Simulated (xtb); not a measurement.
# GFN1-xTB run of CH8B2GeO (SMILES BCB[O][GeH3])

Wanted: an optimisation with harmonic vibrations of CH8B2GeO. 

Program for the calculation: xtb 6.7.1.

3 further runs of the same task are left out: 3 set aside as unsound or not needed.

### Step 1. The system as given

CH8B2GeO: 13 atoms, total charge 0, spin state singlet. As SMILES, `BCB[O][GeH3]`. All atoms were displaced at random from a relaxed shape. The run starts from this shape.

Bond lengths: B1–C2 1.428 Å, C2–B3 1.692 Å, B3–O4 1.214 Å, O4–Ge5 1.790 Å, B1–H6 1.308 Å, B1–H7 1.207 Å, C2–H8 0.988 Å, C2–H9 1.115 Å, B3–H10 1.116 Å, Ge5–H11 1.567 Å, Ge5–H12 1.411 Å, Ge5–H13 1.508 Å. Some angles: B1–C2–B3 100.7°, C2–B3–O4 125.2°, B3–O4–Ge5 142.0°, B1–C2–H8 109.6°, B1–C2–H9 117.8°, B3–C2–H8 109.1°, B3–C2–H9 111.4°, C2–B1–H6 121.8°, C2–B1–H7 126.5°, C2–B3–H10 110.1°.

### Step 2. An optimisation with harmonic vibrations at GFN1-xTB

coord

```
$coord
     -1.571779704157      2.995763928108     -0.285443131125  b
     -1.413515141220      1.493960782345      1.949857209911  c
      1.564050724308      0.360578641840      1.690813552748  b
      2.178362892901     -1.471680911336      0.453194119208  o
      1.115921071114     -3.463886883700     -2.065130503514  ge
     -1.086403549047      5.418392819878     -0.262350677882  h
     -1.991034342167      2.244881252488     -2.398289219285  h
     -2.620521011541      0.074587490139      1.838986978180  h
     -1.713357985414      2.453771578304      3.800560490064  h
      2.777009231921      1.150899901681      3.223683795999  h
     -1.839950738503     -3.531331209088     -2.211414202821  h
      2.414748733831     -5.737246308886     -1.559572073392  h
      2.086994634775     -2.129664650670     -4.389191280623  h
$end
```

Command:

```bash
xtb coord --chrg 0 -u 0 --gfn 1 --ohess normal > coord.out
```

The log of the run:

```text
* xtb version 6.7.1
[...]
          :  # basis functions                  42          :
[...]
          :  # electrons                        28          :
[...]
          :  Hamiltonian                  GFN1-xTB          :
[...]
          :  net charge                          0          :
          :  unpaired electrons                  0          :
[...]
   *** convergence criteria satisfied after 12 iterations ***
[...]
   *** GEOMETRY OPTIMIZATION CONVERGED AFTER 15 ITERATIONS ***
[...]
   *** convergence criteria satisfied after 3 iterations ***
[...]
         ::                     SUMMARY                     ::
         :::::::::::::::::::::::::::::::::::::::::::::::::::::
         :: total energy             -15.620692445214 Eh    ::
         :: gradient norm              0.000384872802 Eh/a0 ::
         :: HOMO-LUMO gap              4.016979759277 eV    ::
         ::.................................................::
         :: SCC energy               -15.767889661433 Eh    ::
         :: -> electrostatic           0.057082115040 Eh    ::
         :: repulsion energy           0.151562336486 Eh    ::
         :: dispersion energy         -0.004365120268 Eh    ::
         :: halogen bond corr.         0.000000000000 Eh    ::
         :: add. restraining           0.000000000000 Eh    ::
         :: total charge               0.000000000000 e     ::
         :::::::::::::::::::::::::::::::::::::::::::::::::::::
[...]
        14        2.0000           -0.4281016             -11.6492 (HOMO)
        15                         -0.2804803              -7.6323 (LUMO)
[...]
     #   Z sym  total        # sym  WBO       # sym  WBO       # sym  WBO
 ---------------------------------------------------------------------------
     1   5 b    3.208 --     2 c    1.126     6 h    0.962     7 h    0.892
                             3 b    0.108
     2   6 c    3.973 --     1 b    1.126     9 h    0.970     8 h    0.928
                             3 b    0.883
     3   5 b    3.232 --     4 o    1.233    10 h    0.917     2 c    0.883
                             1 b    0.108
     4   8 o    2.333 --     3 b    1.233     5 ge   0.976
     5  32 ge   4.000 --     4 o    0.976    12 h    0.916    13 h    0.916
                            11 h    0.914
     6   1 h    0.996 --     1 b    0.962
     7   1 h    0.998 --     1 b    0.892
     8   1 h    1.004 --     2 c    0.928
     9   1 h    1.009 --     2 c    0.970
[...]
 projected vibrational frequencies (cm⁻¹)
eigval :       -0.00    -0.00    -0.00    -0.00     0.00     0.00
eigval :       93.79   122.41   139.85   183.13   236.00   287.62
eigval :      432.00   454.42   596.03   613.47   683.04   709.77
eigval :      769.30   812.00   821.17   823.64   883.66   948.19
eigval :     1028.19  1039.73  1109.23  1116.27  1220.06  1297.34
eigval :     1433.55  2224.93  2245.11  2257.76  2356.01  2475.93
eigval :     2554.01  2966.72  3067.54
 reduced masses (amu)
[...]
         ::                  THERMODYNAMIC                  ::
         :::::::::::::::::::::::::::::::::::::::::::::::::::::
         :: total free energy         -15.566624311123 Eh   ::
         ::.................................................::
         :: total energy              -15.620692445215 Eh   ::
         :: zero point energy           0.086574756728 Eh   ::
         :: G(RRHO) w/o ZPVE           -0.032506622637 Eh   ::
         :: G(RRHO) contrib.            0.054068134092 Eh   ::
         :::::::::::::::::::::::::::::::::::::::::::::::::::::
[...]
          | TOTAL ENERGY              -15.620692445215 Eh   |
          | TOTAL ENTHALPY            -15.525071888152 Eh   |
          | TOTAL FREE ENERGY         -15.566624311123 Eh   |
          | GRADIENT NORM               0.000384858739 Eh/α |
[...]
```

Standard error:

```text
normal termination of xtb
```

It took 2.6 s on 1 thread of Intel Xeon at 2.50GHz (Skylake/Cascade Lake), shared host.

### Step 3. Outcome

At GFN1-xTB:

```
                   quantity          value
    total energy at the end   -15.62069 Eh
              dipole moment         1.39 D
                HOMO energy      -11.65 eV
                LUMO energy       -7.63 eV
              HOMO–LUMO gap        4.02 eV
          dispersion energy  -11.46 kJ/mol
 lowest harmonic wavenumber        94 cm⁻¹
highest harmonic wavenumber      3068 cm⁻¹
          zero-point energy   227.3 kJ/mol
```

What this shows: At the final geometry: Bond lengths: B1–C2 1.534 Å, C2–B3 1.611 Å, B3–O4 1.340 Å, O4–Ge5 1.813 Å, B1–H6 1.186 Å, B1–H7 1.209 Å, C2–H8 1.095 Å, C2–H9 1.088 Å, B3–H10 1.195 Å, Ge5–H11 1.482 Å, Ge5–H12 1.479 Å, Ge5–H13 1.479 Å. Some angles: B1–C2–B3 105.1°, C2–B3–O4 121.6°, B3–O4–Ge5 138.1°, B1–C2–H8 112.4°, B1–C2–H9 114.3°, B3–C2–H8 105.3°, B3–C2–H9 109.6°, C2–B1–H6 122.3°, C2–B1–H7 119.6°, C2–B3–H10 119.8°. All 33 modes are real, so the shape is a minimum at this level. Mulliken charges run from -0.48 on O4 to +0.42 on B3.
